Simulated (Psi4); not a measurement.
# HF/def2-TZVP (core potential) run of BiH2I (SMILES [H][Bi]([H])[I])

Aim: the vertical ionisation energy of BiH2I at HF/def2-TZVP (core potential), from 2 runs. 

Program for the calculation: Psi4 1.11.

1 further run of the same task is left out (set aside as unsound or not needed).

**1. The system as given**

BiH2I has 4 atoms, charge 0, and is taken as a singlet. As SMILES, `[H][Bi]([H])[I]`. Geometry: a GFN2-xTB relaxation, a rough one for these elements and not checked as a minimum.

Bond lengths: Bi1–I4 2.765 Å, Bi1–H2 1.782 Å, Bi1–H3 1.783 Å. Angles: H2–Bi1–I4 90.6°, H3–Bi1–I4 90.6°, H2–Bi1–H3 88.3°.

**2. Energy and forces at HF/def2-TZVP (core potential)**

File job.in:

```
memory 1.6 GB

molecule {
  0 1
  Bi     0.105080     0.193100     0.908570
  H      1.547000     0.163960    -0.138400
  H     -0.581830     1.441330    -0.163060
  I     -1.070240    -1.798390    -0.607110
  symmetry c1
}

set globals {
  reference rhf
  puream true
  e_convergence 1e-09
  d_convergence 1e-08
  scf_type pk
}

e = gradient('hf/def2-TZVP')
print_variables()
```

Launch:

```
$ psi4 -i job.in -o job.out -n 1
```

job.out:

```text
[...]
    !!!  WARNING: ECP capability is in beta. Please check occupations closely.  !!!
[...]
  Running in c1 symmetry.
[...]
  Nuclear repulsion =  131.923837751968080
[...]
  Multiplicity = 1
[...]
  Nalpha       = 25
  Nbeta        = 25
[...]
    Number of basis functions: 112
[...]
   @RHF iter   1:  -511.18927041718126   -4.64581e+00   6.40741e-03 DIIS/ADIIS
[...]
   @RHF iter  13:  -511.40235360015163   -4.14957e-12   5.54674e-09 DIIS
[...]
    Orbital Energies [Eh]
    ---------------------
    Doubly Occupied:
       1A     -7.716189     2A     -6.720775     3A     -5.568859
       4A     -5.562095     5A     -5.561878     6A     -4.301707
       7A     -4.297724     8A     -4.294102     9A     -2.264027
      10A     -2.260974    11A     -2.260749    12A     -2.253300
      13A     -2.253296    14A     -1.360143    15A     -1.356136
      16A     -1.351740    17A     -1.350584    18A     -1.344890
      19A     -0.889161    20A     -0.765311    21A     -0.463034
      22A     -0.434849    23A     -0.391256    24A     -0.359140
      25A     -0.347811
[...]
  @RHF Final Energy:  -511.40235360015163
   => Energetics <=
    Nuclear Repulsion Energy =            131.9238377519680796
    One-Electron Energy =               -1155.1929245455150976
    Two-Electron Energy =                 511.8667331933953619
    Total Energy =                       -511.4023536001516277
[...]
 Multipole Moments:
 ------------------------------------------------------------------------------------
     Multipole            Electronic (a.u.)      Nuclear  (a.u.)        Total (a.u.)
 ------------------------------------------------------------------------------------
 L = 1.  Multiply by 2.5417464519 to convert [e a0] to [Debye]
 Dipole X            :         13.0552987          -12.6044395            0.4508592
 Dipole Y            :         22.2237305          -21.4540836            0.7696469
 Dipole Z            :         22.1466429          -21.2266148            0.9200281
 Magnitude           :                                                    1.2814375
[...]
  -Total Gradient:
     Atom            X                  Y                   Z
    ------   -----------------  -----------------  -----------------
       1       -0.006018650288    -0.010133367196     0.004346917656
       2       -0.000724624649    -0.000588700658    -0.004701768539
       3       -0.000138045571    -0.000828319067    -0.004763680597
       4        0.006881320507     0.011550386921     0.005118531480
[...]
```

Wall time 15 s (1 thread of Intel Xeon 6975P-C (Granite Rapids), shared host); peak memory 0.49 GiB.

**3. The doublet cation, same level**

File bih2i.json:

```json
{
  "schema_name": "qcschema_input",
  "schema_version": 1,
  "molecule": {
    "schema_name": "qcschema_molecule",
    "schema_version": 2,
    "symbols": ["Bi", "H", "H", "I"],
    "geometry": [0.19857242, 0.36490611, 1.71694847, 2.92340631, 0.3098395, -0.2615381, -1.09949935, 2.72371896, -0.30813874, -2.02246049, -3.39846457, -1.14727163],
    "molecular_charge": 1,
    "molecular_multiplicity": 2,
    "fix_symmetry": "c1",
    "fix_com": true,
    "fix_orientation": true
  },
  "driver": "gradient",
  "model": {
    "method": "hf",
    "basis": "def2-TZVP"
  },
  "keywords": {
    "reference": "uhf",
    "puream": true,
    "e_convergence": 1e-09,
    "d_convergence": 1e-08,
    "scf_type": "pk",
    "maxiter": 200
  }
}
```

Launch:

```
$ psi4 --qcschema bih2i.json -n 1 --memory 1600MB
```

stdout:

```text
[...]
    !!!  WARNING: ECP capability is in beta. Please check occupations closely.  !!!
[...]
  Running in c1 symmetry.
[...]
  Nuclear repulsion =  131.923837683632826
[...]
  Multiplicity = 2
[...]
  Nalpha       = 25
  Nbeta        = 24
[...]
    Number of basis functions: 112
[...]
   @UHF iter   1:  -510.94696019510786   -4.34168e+00   5.29586e-03 DIIS/ADIIS
[...]
   @UHF iter  33:  -511.09382352278413   -5.79803e-12   5.16099e-09 DIIS
[...]
   @S^2 Observed:                7.629360518E-01
[...]
    Orbital Energies [Eh]
    ---------------------
    Alpha Occupied:
       1A     -8.004480     2A     -6.915640     3A     -5.865246
       4A     -5.848167     5A     -5.842824     6A     -4.499143
       7A     -4.490730     8A     -4.488022     9A     -2.556126
      10A     -2.553267    11A     -2.547451    12A     -2.535287
      13A     -2.535117    14A     -1.558569    15A     -1.550244
      16A     -1.546926    17A     -1.545582    18A     -1.536967
      19A     -1.175505    20A     -0.971909    21A     -0.694672
      22A     -0.660224    23A     -0.653854    24A     -0.606679
      25A     -0.577698
    Alpha Virtual:
[...]
  @UHF Final Energy:  -511.09382352278413
   => Energetics <=
    Nuclear Repulsion Energy =            131.9238376836328257
    One-Electron Energy =               -1143.4007759265462028
    Two-Electron Energy =                 500.3831147201291856
    Total Energy =                       -511.0938235227841346
  UHF NO Occupations:
  HONO-2 :   23  A 1.9988657
  HONO-1 :   24  A 1.9964294
[...]
 Multipole Moments:
 ------------------------------------------------------------------------------------
     Multipole            Electronic (a.u.)      Nuclear  (a.u.)        Total (a.u.)
 ------------------------------------------------------------------------------------
 L = 1.  Multiply by 2.5417464519 to convert [e a0] to [Debye]
 Dipole X            :         43.3935143          -44.1704396           -0.7769253
 Dipole Y            :         72.2487187          -73.5352153           -1.2864966
 Dipole Z            :         -9.6738593           10.2383472            0.5644879
 Magnitude           :                                                    1.6054074
[...]
  -Total Gradient:
     Atom            X                  Y                   Z
    ------   -----------------  -----------------  -----------------
       1       -0.018641666656    -0.031514472268    -0.010390996212
       2        0.002316601612     0.003202393045    -0.004550683603
       3        0.001758797644     0.003639418546    -0.004637797640
       4        0.014566267402     0.024672660676     0.019579477456
[...]
```

The result, in JSON:

```text
{
 "driver": "gradient",
 "model": {
  "method": "hf",
  "basis": "def2-TZVP"
 },
 "success": true,
 "return_result": [-0.018641666656414382, -0.031514472267572015, -0.010390996212484349, 0.0023166016117655563, 0.0032023930451107714, -0.004550683603287656, 0.0017587976435814862, 0.003639418546424966, -0.004637797639992419, 0.014566267401781678, 0.024672660676131927, 0.019579477456253658],
 "properties": {
  "calcinfo_nbasis": 112,
  "calcinfo_nmo": 112,
  "calcinfo_nalpha": 25,
  "calcinfo_nbeta": 24,
  "calcinfo_natom": 4,
  "nuclear_repulsion_energy": 131.92383768363283,
  "return_energy": -511.09382352278413,
  "return_gradient": [-0.018641666656414382, -0.031514472267572015, -0.010390996212484349, 0.0023166016117655563, 0.0032023930451107714, -0.004550683603287656, 0.0017587976435814862, 0.003639418546424966, -0.004637797639992419, 0.014566267401781678, 0.024672660676131927, 0.019579477456253658],
  "scf_one_electron_energy": -1143.4007759265462,
  "scf_two_electron_energy": 500.3831147201292,
  "scf_dipole_moment": [-0.776925344999924, -1.2864965639134311, 0.5644879143541086],
  "scf_total_energy": -511.09382352278413,
  "scf_total_gradient": [-0.018641666656414382, -0.031514472267572015, -0.010390996212484349, 0.0023166016117655563, 0.0032023930451107714, -0.004550683603287656, 0.0017587976435814862, 0.003639418546424966, -0.004637797639992419, 0.014566267401781678, 0.024672660676131927, 0.019579477456253658],
  "scf_iterations": 33
 }
}
```

Wall time 17 s (1 thread of Intel Xeon 6975P-C (Granite Rapids), shared host); peak memory 0.49 GiB.

**4. What came out**

At HF/def2-TZVP (core potential):

| quantity | value |
| --- | --- |
| singlet BiH2I: total energy | -511.40235 Eh |
| singlet BiH2I: dipole moment | 3.26 D |
| singlet BiH2I: HOMO energy | -9.46 eV |
| singlet BiH2I: LUMO energy | 0.75 eV |
| singlet BiH2I: HOMO–LUMO gap | 10.21 eV |
| singlet BiH2I: largest force on an atom | 0.740 eV/Å |
| doublet cation: total energy | -511.09382 Eh |
| doublet cation: HOMO energy (highest over α and β) | -15.72 eV |
| doublet cation: LUMO energy (lowest over α and β) | -7.29 eV |
| doublet cation: ⟨S²⟩ | 0.763 |
| doublet cation: largest force on an atom | 1.957 eV/Å |
| vertical ionisation energy (to the doublet cation) | 8.396 eV |

**Reading.** The vertical ionisation energy comes to 8.40 eV (810 kJ/mol). The largest force (singlet BiH2I) is 0.74 eV/Å: the shape isn't a stationary point for this species at this level. The negative HOMO energy of the first species, 9.46 eV, lies 1.07 eV above that difference.
